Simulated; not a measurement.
# W2IF: what a guessed cell relaxes into, part 2 of 2

Aim: relax a trial structure of W2IF and see where it ends.

DFT PBE, scalar-relativistic, plane waves, PAW.

## Step 4: Full relaxation

The end of the coarse run is made exact in the group found at a tolerance of 0.06 Å and reduced to its primitive cell.

Contents of input.yaml:

```yaml
crystal:
  lattice:
    - [3.8658866613, 0.0, 0.0]
    - [0.0, 3.8658866613, 0.0]
    - [0.0, 0.0, 4.644922272]
  atoms:
    - { symbol: W, position: [0.0, 0.5, 0.0] }
    - { symbol: W, position: [0.5, 0.0, 0.0] }
    - { symbol: I, position: [0.5, 0.5, 0.5] }
    - { symbol: F, position: [0.0, 0.0, 0.5] }
basis:
  ecutwfc: 420
kpoints:
  mp_grid: { grid: [12, 12, 10] }
hamiltonian:
  xc: pbe
scf:
  occupations: { method: gaussian, width: 0.1 }
output:
  forces: true
  stress: true
  eigenvalues: true
  write_density: true
  write_potential: true
  elf: true
  volumetric_format: npy
relax:
  adjacent_minimum: "off"
  f_tol: 0.01
  max_steps: 80
  cell: { stress_tol: 0.05 }
```

Launch:

```
> dft run input.yaml --threads 1 --pin off --max-ram 2048MiB --backend cpu --events-out ev --progress --plain --runs-dir out
```

Log:

```text
Warning: RAYON_NUM_THREADS=1 ignored (pool sized by the plan → 1); use --threads N
[... 10 set-up lines as earlier in the session ...]
Crystal: 4 atoms, lattice volume = 69.419 Å³
Basis set: ecut = 420 eV, 1343 PW (Γ), exchange–correlation on 54×54×64 points (8 copies of the dense FFT grid, shifted against one another)
Bands: 32, of which v1, the nominal top of the filled ones, is band 26 counted from 1 (25 counted from 0)
[... 1 set-up line as earlier in the session ...]
Space group: P4/mmm (ITA 123), of the structure as read, at distance tolerance 4.1e-5 Å
k-points: 168 of 1440
[... 10 set-up lines as earlier in the session ...]
SCF iter   1: F=—  HF=-29083.977948 eV  |F-HF|=—  |Δ(HF+E_count)|=         —  Δρ=1.90e-2  dr2=1.56e-1  ethr=1.77e-3  ⟨swp⟩=6.1  Hψ=23832  notcnv=0
preconditioner: auto → Kerker (q_TF=auto, 2.600 Å⁻¹)  [metal: Δε(μ)=0.002 eV  Ē_g=7.412 eV  σ=0.100 eV  W_gap=0.01  n_scr=18 (ndim 8)  ℏωp=22.7 eV  f_vac=0.000  D(μ)=4.05/eV (n_scr^D=36)]
SCF iter   2: F=—  HF=-29083.954056 eV  |F-HF|=—  |Δ(HF+E_count)|=   2.39e-2  Δρ=7.71e-3  dr2=2.63e-2  ethr=2.99e-4  ⟨swp⟩=1.3  Hψ=6785  notcnv=0  defer=14
SCF iter   3: F=—  HF=-29083.950256 eV  |F-HF|=—  |Δ(HF+E_count)|=   3.80e-3  Δρ=1.85e-3  dr2=1.54e-3  ethr=5.05e-5  ⟨swp⟩=1.9  Hψ=5847  notcnv=0  defer=14
SCF iter   4: F=—  HF=-29083.950151 eV  |F-HF|=—  |Δ(HF+E_count)|=   1.05e-4  Δρ=3.36e-4  dr2=9.12e-5  ethr=2.96e-6  ⟨swp⟩=2.3  Hψ=6883  notcnv=0  defer=14
SCF iter   5: F=—  HF=-29083.950155 eV  |F-HF|=—  |Δ(HF+E_count)|=   4.00e-6  Δρ=1.02e-4  dr2=4.48e-6  ethr=1.75e-7  ⟨swp⟩=2.0  Hψ=7327  notcnv=0  defer=14
SCF iter   6: F=—  HF=-29083.950155 eV  |F-HF|=—  |Δ(HF+E_count)|=   3.06e-7  Δρ=2.36e-5  dr2=3.74e-7  ethr=8.62e-9  ⟨swp⟩=2.0  Hψ=9144  notcnv=0  defer=14
SCF iter   7: F=-29083.950155 eV  HF=-29083.950155 eV  |F-HF|=3.23e-8  |Δ(HF+E_count)|=   5.91e-8  Δρ=7.30e-6  dr2=4.80e-8  ethr=1.92e-10  ⟨swp⟩=12.4  Hψ=39070  notcnv=0
SCF 1 converged in 7 iterations: F = -29083.950155 eV  dr2 = 4.80e-8
relax step   1: F+E_penalty+E_count = -29083.95015476 eV  Δ(F+E_penalty+E_count) = +0.000e0 eV  max|allowed force component| = 1.509e-29 eV/Å  Δτ_max = 0.0000 Å  P = -0.641 GPa  Ω = 69.419 Å³  (7 SCF iters, dr2 threshold 1.00e-7 eV, accepted)
Crystal: 4 atoms, lattice volume = 69.375 Å³
Basis set: ecut = 420 eV, 1337 PW (Γ), exchange–correlation on 54×54×64 points (8 copies of the dense FFT grid, shifted against one another)
[... 2 set-up lines as earlier in the session ...]
iter 1 solved again at ethr=5.62e-5 eV; its pass at ethr=3.10e-3 eV (dr2=2.92e-2 eV) is discarded
SCF iter   1: F=—  HF=-29083.975318 eV  |F-HF|=—  |Δ(HF+E_count)|=         —  Δρ=7.11e-3  dr2=3.02e-2  ethr=5.62e-5  ⟨swp⟩=1.8  Hψ=29415  notcnv=0
preconditioner: auto → Kerker (q_TF=auto, 2.600 Å⁻¹)  [metal: Δε(μ)=0.008 eV  Ē_g=7.316 eV  σ=0.100 eV  W_gap=0.04  n_scr=18 (ndim 8)  ℏωp=22.7 eV  f_vac=0.000  D(μ)=4.06/eV (n_scr^D=36)]
SCF iter   2: F=—  HF=-29083.970110 eV  |F-HF|=—  |Δ(HF+E_count)|=   5.21e-3  Δρ=3.11e-3  dr2=7.46e-3  ethr=5.62e-5  ⟨swp⟩=1.2  Hψ=5420  notcnv=0
SCF iter   3: F=—  HF=-29083.968388 eV  |F-HF|=—  |Δ(HF+E_count)|=   1.72e-3  Δρ=6.24e-4  dr2=6.20e-4  ethr=1.43e-5  ⟨swp⟩=1.8  Hψ=6883  notcnv=0
SCF iter   4: F=—  HF=-29083.968255 eV  |F-HF|=—  |Δ(HF+E_count)|=   1.33e-4  Δρ=2.18e-4  dr2=5.92e-5  ethr=1.19e-6  ⟨swp⟩=2.1  Hψ=7071  notcnv=0
SCF iter   5: F=—  HF=-29083.968306 eV  |F-HF|=—  |Δ(HF+E_count)|=   5.15e-5  Δρ=4.74e-5  dr2=1.83e-6  ethr=1.14e-7  ⟨swp⟩=2.2  Hψ=7422  notcnv=0
SCF iter   6: F=-29083.968307 eV  HF=-29083.968307 eV  |F-HF|=6.52e-8  |Δ(HF+E_count)|=   3.88e-7  Δρ=1.32e-5  dr2=1.72e-7  ethr=7.69e-10  ⟨swp⟩=10.6  Hψ=40116  notcnv=0
the search or the solves at the SCF's close seem to have found levels that the self-consistency loop had missed (the run counts 1). By its estimate they hold under 1e-12 electrons; where the run keeps them, the occupations were computed again with them
SCF 2 converged in 6 iterations: F = -29083.968307 eV  dr2 = 1.72e-7
relax step   2: F+E_penalty+E_count = -29083.96830659 eV  Δ(F+E_penalty+E_count) = -1.815e-2 eV  max|allowed force component| = 1.124e-29 eV/Å  Δτ_max = 0.0000 Å  P = +1.216 GPa  Ω = 69.375 Å³  energy of the carried Pulay correction = +1.018e-4 eV  (6 SCF iters, dr2 threshold 4.00e-7 eV, accepted)
Crystal: 4 atoms, lattice volume = 70.386 Å³
Basis set: ecut = 420 eV, 1385 PW (Γ), exchange–correlation on 54×54×64 points (8 copies of the dense FFT grid, shifted against one another)
iter 1 solved again at ethr=3.86e-5 eV; its pass at ethr=3.10e-3 eV (dr2=2.00e-2 eV) is discarded
SCF iter   1: F=—  HF=-29083.973550 eV  |F-HF|=—  |Δ(HF+E_count)|=         —  Δρ=2.86e-3  dr2=2.01e-2  ethr=3.86e-5  ⟨swp⟩=1.5  Hψ=25310  notcnv=0
preconditioner: auto → Kerker (q_TF=auto, 2.594 Å⁻¹)  [metal: Δε(μ)=0.006 eV  Ē_g=7.248 eV  σ=0.100 eV  W_gap=0.03  n_scr=18 (ndim 8)  ℏωp=22.6 eV  f_vac=0.000  D(μ)=4.10/eV (n_scr^D=36)]
SCF iter   2: F=—  HF=-29083.971407 eV  |F-HF|=—  |Δ(HF+E_count)|=   2.14e-3  Δρ=1.70e-3  dr2=8.98e-3  ethr=3.86e-5  ⟨swp⟩=1.0  Hψ=5376  notcnv=0
SCF iter   3: F=—  HF=-29083.969504 eV  |F-HF|=—  |Δ(HF+E_count)|=   1.90e-3  Δρ=4.10e-4  dr2=2.70e-4  ethr=1.73e-5  ⟨swp⟩=1.9  Hψ=6291  notcnv=0
SCF iter   4: F=—  HF=-29083.969523 eV  |F-HF|=—  |Δ(HF+E_count)|=   1.96e-5  Δρ=1.83e-4  dr2=2.30e-5  ethr=5.20e-7  ⟨swp⟩=2.2  Hψ=7705  notcnv=0
SCF iter   5: F=—  HF=-29083.969522 eV  |F-HF|=—  |Δ(HF+E_count)|=   1.60e-6  Δρ=3.68e-5  dr2=1.48e-6  ethr=4.42e-8  ⟨swp⟩=2.0  Hψ=7714  notcnv=0
SCF iter   6: F=-29083.969522 eV  HF=-29083.969522 eV  |F-HF|=1.67e-9  |Δ(HF+E_count)|=   9.21e-8  Δρ=7.50e-6  dr2=3.28e-8  ethr=7.69e-10  ⟨swp⟩=10.7  Hψ=40410  notcnv=0
SCF 3 converged in 6 iterations: F = -29083.969522 eV  dr2 = 3.28e-8
relax step   3: F+E_penalty+E_count = -29083.96952195 eV  Δ(F+E_penalty+E_count) = -1.215e-3 eV  max|allowed force component| = 1.876e-28 eV/Å  Δτ_max = 0.0000 Å  P = -1.156 GPa  Ω = 70.386 Å³  energy of the carried Pulay correction = -1.209e-3 eV  (6 SCF iters, dr2 threshold 4.00e-7 eV, accepted)
[... 11 lines left out ...]
relax step   4: F+E_penalty+E_count = -29083.97263914 eV  Δ(F+E_penalty+E_count) = -3.117e-3 eV  max|allowed force component| = 2.357e-29 eV/Å  Δτ_max = 0.0000 Å  P = +0.107 GPa  Ω = 69.637 Å³  energy of the carried Pulay correction = -2.514e-4 eV  (6 SCF iters, dr2 threshold 4.00e-7 eV, accepted)
[... 11 lines left out ...]
relax step   5: F+E_penalty+E_count = -29083.97265728 eV  Δ(F+E_penalty+E_count) = -1.814e-5 eV  max|allowed force component| = 1.410e-29 eV/Å  Δτ_max = 0.0000 Å  P = +0.002 GPa  Ω = 69.737 Å³  energy of the carried Pulay correction = -3.780e-4 eV  (6 SCF iters, dr2 threshold 1.96e-7 eV, accepted)
[... 10 lines left out ...]
relax step   6: F+E_penalty+E_count = -29083.97370808 eV  Δ(F+E_penalty+E_count) = -1.051e-3 eV  max|allowed force component| = 5.522e-30 eV/Å  Δτ_max = 0.0000 Å  P = +0.023 GPa  Ω = 69.737 Å³  stress off target by 1.16e-1 GPa  SCF on the basis re-selected at this cell (its energy is not comparable with the rows above)  (6 SCF iters)
[... 12 lines left out ...]
relax step   7: F+E_penalty+E_count = -29083.97369583 eV  Δ(F+E_penalty+E_count) = +1.225e-5 eV  max|allowed force component| = 5.640e-29 eV/Å  Δτ_max = 0.0000 Å  P = +0.003 GPa  Ω = 69.773 Å³  energy of the carried Pulay correction = -4.481e-5 eV  (6 SCF iters, dr2 threshold 3.35e-8 eV, accepted)
iter 1 solved again at ethr=3.07e-8 eV; its pass at ethr=3.10e-3 eV (dr2=1.59e-5 eV) is discarded
SCF iter   1: F=—  HF=-29083.973694 eV  |F-HF|=—  |Δ(HF+E_count)|=         —  Δρ=5.65e-6  dr2=3.38e-9  ethr=3.07e-8  ⟨swp⟩=3.2  Hψ=39673  notcnv=0
preconditioner: auto → Kerker (q_TF=auto, 2.598 Å⁻¹)  [metal: Δε(μ)=0.002 eV  Ē_g=7.258 eV  σ=0.100 eV  W_gap=0.01  n_scr=18 (ndim 8)  ℏωp=22.7 eV  f_vac=0.000  D(μ)=4.20/eV (n_scr^D=40)]
SCF iter   2: F=—  HF=-29083.973736 eV  |F-HF|=—  |Δ(HF+E_count)|=   4.24e-5  Δρ=2.94e-6  dr2=9.45e-10  ethr=6.49e-12  ⟨swp⟩=3.0  Hψ=12258  notcnv=0
SCF iter   3: F=—  HF=-29083.973736 eV  |F-HF|=—  |Δ(HF+E_count)|=   1.87e-9  Δρ=6.00e-7  dr2=9.64e-11  ethr=1.82e-12  ⟨swp⟩=2.0  Hψ=7506  notcnv=0
iter 4 did not close the SCF: its close was put off for the readings that it lacked (scf_convergence_deferred on its scf_iter line)
SCF iter   4: F=-29083.973736 eV  HF=-29083.973736 eV  |F-HF|=1.46e-11  |Δ(HF+E_count)|=  2.55e-11  Δρ=1.91e-7  dr2=2.29e-11  ethr=1.00e-12  ⟨swp⟩=1.0  Hψ=5377  notcnv=0
iter 5 did not close the SCF: its close was put off for the readings that it lacked (scf_convergence_deferred on its scf_iter line)
SCF iter   5: F=-29083.973736 eV  HF=-29083.973736 eV  |F-HF|=3.64e-12  |Δ(HF+E_count)|=  3.64e-12  Δρ=8.60e-8  dr2=6.43e-12  ethr=1.00e-12  ⟨swp⟩=1.0  Hψ=5376  notcnv=0
iter 6 did not close the SCF: its close was put off for the readings that it lacked (scf_convergence_deferred on its scf_iter line)
SCF iter   6: F=-29083.973736 eV  HF=-29083.973736 eV  |F-HF|=1.46e-11  |Δ(HF+E_count)|=  1.09e-11  Δρ=2.39e-8  dr2=2.85e-13  ethr=1.00e-12  ⟨swp⟩=1.0  Hψ=5376  notcnv=0
iter 7 did not close the SCF: its close was put off for the readings that it lacked (scf_convergence_deferred on its scf_iter line)
SCF iter   7: F=-29083.973736 eV  HF=-29083.973736 eV  |F-HF|=2.18e-11  |Δ(HF+E_count)|=  3.27e-11  Δρ=5.77e-9  dr2=1.41e-14  ethr=1.00e-12  ⟨swp⟩=1.0  Hψ=5376  notcnv=0
SCF iter   8: F=-29083.973736 eV  HF=-29083.973736 eV  |F-HF|=3.64e-12  |Δ(HF+E_count)|=  1.82e-11  Δρ=9.43e-10  dr2=5.19e-16  ethr=1.00e-12  ⟨swp⟩=3.3  Hψ=18516  notcnv=0
SCF 8 converged in 8 iterations: F = -29083.973736 eV  dr2 = 5.19e-16
relax step   8: F+E_penalty+E_count = -29083.97373620 eV  Δ(F+E_penalty+E_count) = -4.037e-5 eV  max|allowed force component| = 1.972e-29 eV/Å  Δτ_max = 0.0000 Å  P = +0.004 GPa  Ω = 69.773 Å³  stress off target by 6.90e-3 GPa  SCF on the basis re-selected at this cell (its energy is not comparable with the rows above)  (8 SCF iters)
basis re-selected at this cell: Δ(F+E_penalty+E_count) = -4.037e-5 eV, ΔP = +0.000 GPa vs the last step (what re-selecting the basis moved, of the pressure what is left beyond the Pulay correction that the steps carried, after the strain that the cell walked since its last selection, with what the two solves' SCF thresholds leave and, on support functions, any second-order correction that the steps lacked; it is no measure of the basis error at this ecutwfc). This SCF's stress stands 6.90e-3 GPa from its target on what of the cell is left free (relax.cell.stress_tol is 5.00e-2 GPa) and its largest allowed force component is 1.97e-29 eV/Å (relax.f_tol is 1.00e-2 eV/Å): within both
SCF converged after 8 iterations
Free energy (F): -29083.973736 eV
Harris-Foulkes:  -29083.973736 eV  (|F-HF|=3.64e-12)
Internal energy: -29083.952714 eV  (E = F + TS)
E sigma→0 (E₀):  -29083.963225 eV
Entropy (-TS):   -0.021022 eV (-5.256 meV/atom)
Fermi energy:    15.655003 eV
--- Per-component energies (eV) ---
  E_band       = -549.851894
  E_kinetic    = 1292.227128
  E_local      = -3304.362942  (includes V_loc(G=0)·N_el)
  E_nonlocal   = -11.886677
  E_hartree    = 1453.592736
  E_xc         = -737.993168
  E_vxc        = -703.798231  (∫ρ·V_xc dr)
  E_paw        = -22140.240319  (= ΣΔE_a)
  E_vpaw       = -729.218633  (= ΣTr[D̂ρ^β])
  E_aug_tail   = 0.001989  (compensation charges beyond the density's cutoff)
  E_ewald      = -5635.291461
  E_smearing   = -0.021022  (= −TS)
  E_closure    = 0.000000  (closes the sum)
  Σ components = -29083.973736   (vs F -29083.973736, Δ=0.00e0)
--- Forces (eV/Å), atoms counted from 1 ---
  atom   1  W      0.00000000    -0.00000000     0.00000000
  atom   2  W      0.00000000     0.00000000     0.00000000
  atom   3  I      0.00000000     0.00000000     0.00000000
  atom   4  F      0.00000000     0.00000000     0.00000000
  max |Σ_I F_I| component: 2.21e-29 eV/Å
--- Stress (GPa, compression-positive) ---
        0.001841       0.000000       0.000000
        0.000000       0.001841       0.000000
        0.000000       0.000000       0.006899
  P = ⅓ Tr σ = 0.0035 GPa (0.035 kbar)
--- Band table (eV; the first three rows and the last of 168) ---
  k-point 0: bands = ["-58.4303", "-58.2919", "-31.0340", "-31.0069", "-31.0069", "-30.9422", "-30.9338", "-22.9696", "-22.9696", "-22.8595", "-22.6399", "-22.1004", "-22.1004", "-6.4219", "1.1281", "9.9030", "9.9813", "10.6546", "10.6546", "11.3618", "12.0853", "12.7653", "13.7196", "13.7196", "14.9219", "14.9219", "15.2859", "15.9700", "17.8505", "17.8505", "20.0598", "22.4309"]
  k-point 1: bands = ["-58.4303", "-58.2919", "-31.0340", "-31.0069", "-31.0069", "-30.9422", "-30.9338", "-22.9695", "-22.9695", "-22.8598", "-22.6400", "-22.1004", "-22.1004", "-6.4194", "1.1612", "9.0803", "10.5860", "10.5860", "10.7295", "11.2082", "12.0864", "12.9860", "13.7428", "13.7428", "15.0490", "15.0490", "15.3663", "16.1712", "17.8905", "17.8905", "20.0597", "22.4309"]
  k-point 2: bands = ["-58.4303", "-58.2919", "-31.0340", "-31.0069", "-31.0069", "-30.9422", "-30.9338", "-22.9693", "-22.9693", "-22.8606", "-22.6401", "-22.1003", "-22.1003", "-6.4131", "1.2518", "8.2586", "10.4235", "10.4235", "10.8962", "11.3782", "12.0890", "13.4313", "13.7720", "13.7720", "15.4161", "15.4161", "15.5983", "16.7800", "18.0070", "18.0070", "20.0594", "21.9710"]
  k-point 167: bands = ["-58.3604", "-58.3604", "-31.0325", "-31.0074", "-31.0074", "-30.9380", "-30.9352", "-23.1310", "-23.0656", "-22.7470", "-22.7470", "-22.0362", "-21.9888", "-6.2728", "1.6456", "9.0114", "9.0114", "10.5431", "11.6038", "11.9347", "11.9347", "13.2073", "14.1340", "14.9475", "14.9475", "15.0138", "15.0138", "16.7969", "16.7969", "18.1792", "18.6219", "18.6755"]
--- Relaxed structure (6 steps of the walk, 6 accepted, 2 SCFs on fresh bases) ---
  F+E_penalty+E_count = -29083.97373620 eV   max|allowed force component| = 1.972e-29 eV/Å   (the final SCF, on the basis selected at the relaxed cell)
  cell:  # Å, volume = 69.7728 Å³
    - [3.8204368610346617, 1.6983817619727337e-35, 0.0]
    - [1.6983817619727337e-35, 3.8204368610346617, 0.0]
    - [0.0, 0.0, 4.780354455986415]
  atoms:
    - { symbol: W, position: [2.4090586931085824e-35, 0.49999999999999994, 0.0] }
    - { symbol: W, position: [0.49999999999999994, -4.402911852098358e-36, 0.0] }
    - { symbol: I, position: [0.49999999999999994, 0.49999999999999994, 0.49999999999999994] }
    - { symbol: F, position: [-4.461673089350983e-35, 5.0353743280903876e-36, 0.49999999999999994] }
```

It took 3 min on 1 thread of Arm Neoverse V1, shared host; peak memory 0.56 GiB.

Relaxation path:

| step | energy from step 1 (eV/cell) | largest force component (eV/Å) | pressure (GPa) | volume (Å³) |
| --- | --- | --- | --- | --- |
| 1 | 0.0000 | 0.0000 | -0.64 | 69.42 |
| 2 | -0.0182 | 0.0000 | 1.22 | 69.38 |
| 3 | -0.0194 | 0.0000 | -1.16 | 70.39 |
| 4 | -0.0225 | 0.0000 | 0.11 | 69.64 |
| 5 | -0.0225 | 0.0000 | 0.00 | 69.74 |
| 6 | -0.0236 | 0.0000 | 0.02 | 69.74 |
| 7 | -0.0235 | 0.0000 | 0.00 | 69.77 |
| 8 | -0.0236 | 0.0000 | 0.00 | 69.77 |

Step 1 is the start. Steps 6, 8 each repeat the geometry before them on a plane-wave basis chosen anew, so the energy can jump there without any move.

|  | before | after | change |
| --- | --- | --- | --- |
| a (Å) | 3.866 | 3.820 | -1.2 % |
| b (Å) | 3.866 | 3.820 | -1.2 % |
| c (Å) | 4.645 | 4.780 | +2.9 % |
| volume (Å³/atom) | 17.35 | 17.44 | +0.5 % |
| shortest distance (Å) | 2.734 | 2.701 | -1.2 % |
| space group (0.01 Å) | P4/mmm | P4/mmm | same |

Forces and stress were held to the start's 16 operations: a distortion of lower symmetry was not tested.

Density in a lattice plane of the grid's cell (edges 3.82 and 4.78 Å, at 0.000 of the third edge), which holds W and F.

Ten even steps from ' ' (0.07 e/Å³) to '@' (14.07 e/Å³):
```
            ..::----------::..          
              ..::------::..            
                ..........              
                                        
                                        
                                        
                                        
--::..                              ..::
##**--..                          ..--**
@@%%==..                          ..==%%
##**--..                          ..--**
--::..                              ..::
                                        
                                        
                                        
                                        
                ..........              
              ..::------::..            
            ..::----------::..          
            ..::----::----::..          
```
Columns run along the first of these edges and rows up along the second, over one cell in 20 and 20 even steps from the bottom left corner. Atoms in the plane (fractional): W at (0.50, 0.00), F at (1.00, 0.50).

ELF in the same plane.

Ten even steps from '0' (0.00) to '9' (0.81):
```
55432368742478632345
44432247887887422344
33322124677764212233
11111112334332111111
11000111111111110001
44321001111111001234
88753100111110013578
99986200011100026899
78998410000000148998
56998510000000158996
78998410000000148998
99986200011100026899
88753100111110013578
44321001111111001234
11000111111111110001
11111112334332111111
33322124677764212233
44432247887887422344
55432368742478632345
65432368610168632345
```
Columns run along the first of these edges and rows up along the second, over one cell in 20 and 20 even steps from the bottom left corner. Atoms in the plane (fractional): W at (0.50, 0.00), F at (1.00, 0.50).

Both are smooth fields of the valence electrons: close to the nuclei they are not physical.

Outside the cores ELF peaks at 0.81 in the shell around F, 0.6 Å from F; 0.66 beside I, off the lines to its neighbours, 1.2 Å from I; 0.50 between the atoms, 1.9 Å from W.

## Step 5: Variant: mp_grid.shift [0.5, 0.5, 0.5], dispersion d3bjatm, occupations.method tetrahedron_uncorrected, width left out

Contents of input.yaml:

```yaml
crystal:
  lattice:
    - [3.820436861, 0.0, 0.0]
    - [0.0, 3.820436861, 0.0]
    - [0.0, 0.0, 4.780354456]
  atoms:
    - { symbol: W, position: [0.0, 0.5, 0.0] }
    - { symbol: W, position: [0.5, 0.0, 0.0] }
    - { symbol: I, position: [0.5, 0.5, 0.5] }
    - { symbol: F, position: [0.0, 0.0, 0.5] }
basis:
  ecutwfc: 420
kpoints:
  mp_grid: { grid: [12, 12, 10], shift: [0.5, 0.5, 0.5] }
hamiltonian:
  xc: pbe
  dispersion: d3bjatm
scf:
  occupations: { method: tetrahedron_uncorrected }
output:
  forces: true
  eigenvalues: true
  stress: true
```

Launch:

```
> dft run input.yaml --threads 1 --pin off --max-ram 2048MiB --backend cpu --events-out ev --progress --plain --runs-dir out
```

Log (excerpt; [...] marks lines left out):

```text
Warning: RAYON_NUM_THREADS=1 ignored (pool sized by the plan → 1); use --threads N
[...]
[... 5 set-up lines as earlier in the session ...]
[...]
Crystal: 4 atoms, lattice volume = 69.773 Å³
Basis set: ecut = 420 eV, 1351 PW (Γ), exchange–correlation on 54×54×64 points (8 copies of the dense FFT grid, shifted against one another)
Bands: 32, of which v1, the nominal top of the filled ones, is band 26 counted from 1 (25 counted from 0)
[... 2 set-up lines as earlier in the session ...]
k-points: 105 of 1440
[...]
SCF iter   1: F=—  HF=-29085.520317 eV  |F-HF|=—  |Δ(HF+E_count)|=         —  Δρ=1.84e-2  dr2=1.52e-1  ethr=1.77e-3  ⟨swp⟩=6.7  Hψ=15285  notcnv=0
[...]
SCF iter   8: F=-29085.492807 eV  HF=-29085.492807 eV  |F-HF|=8.67e-9  |Δ(HF+E_count)|=   1.22e-8  Δρ=3.45e-6  dr2=1.47e-8  ethr=1.92e-10  ⟨swp⟩=5.7  Hψ=12433  notcnv=0
[...]
SCF converged after 8 iterations
Free energy (F): -29085.492807 eV
[...]
E sigma→0 (E₀):  -29085.492807 eV
Entropy (-TS):   -0.000018 eV (-0.004 meV/atom)
Fermi energy:    15.668341 eV
[...]
--- Forces (eV/Å), atoms counted from 1 ---
  atom   1  W      0.00000000     0.00000000     0.00000000
  atom   2  W     -0.00000000     0.00000000     0.00000000
  atom   3  I      0.00000000     0.00000000     0.00000000
  atom   4  F      0.00000000     0.00000000     0.00000000
[...]
--- Stress (GPa, compression-positive) ---
       -3.481740       0.000000       0.000000
        0.000000      -3.481740       0.000000
        0.000000       0.000000      -3.021179
  P = ⅓ Tr σ = -3.3282 GPa (-33.282 kbar)
--- Band table (eV; the first three rows and the last of 105) ---
[...]
```

Run time: 12 s. Hardware: 1 thread of Arm Neoverse V1, shared host; peak memory 0.45 GiB.

```tsv
run	ending	energy change	pressure (GPa)	gap (eV)	force (eV/Å)	cycles	time
step 4	converged	0	0.0	0.00	0.00	-	3 min
variant	converged	-382.4 meV/atom (σ→0) (offset of the dispersion model)	-3.3	0.00	0.00	8	12 s
```

Changing the k-point mesh, dispersion term and smearing moves the energy by -382.4 meV/atom (σ→0 values), and the pressure goes from 0.0 to -3.3 GPa. 

## Step 6: Results

What follows sums up all 2 parts. Changes of volume or cell count from the first structure of part 1.

| quantity | value |
| --- | --- |
| symmetry at the end (tolerance 0.05 Å) | space group P4/mmm (No. 123) |
| conventional cell | a = 3.820 Å, b = 3.820 Å, c = 4.780 Å, α = 90.00°, β = 90.00°, γ = 90.00° |
| volume | 17.44 Å³/atom |
| energy over the elements (uncorrected; H, N, O, F and Cl as molecules) | +1.05 eV/atom |
| gap on the mesh | none (metal) |

In words: The space group P4/mmm (No. 123) is kept, and the volume per atom shrinks by 7.1 % from the first guess. With a positive formation energy it can't be a ground state. No finished test with a distortion of lower symmetry is shown, so the end may be a saddle point. The runs treat I, W without spin-orbit coupling. The final runs have no spin polarisation, so no magnetic state was tried and one may lie lower.
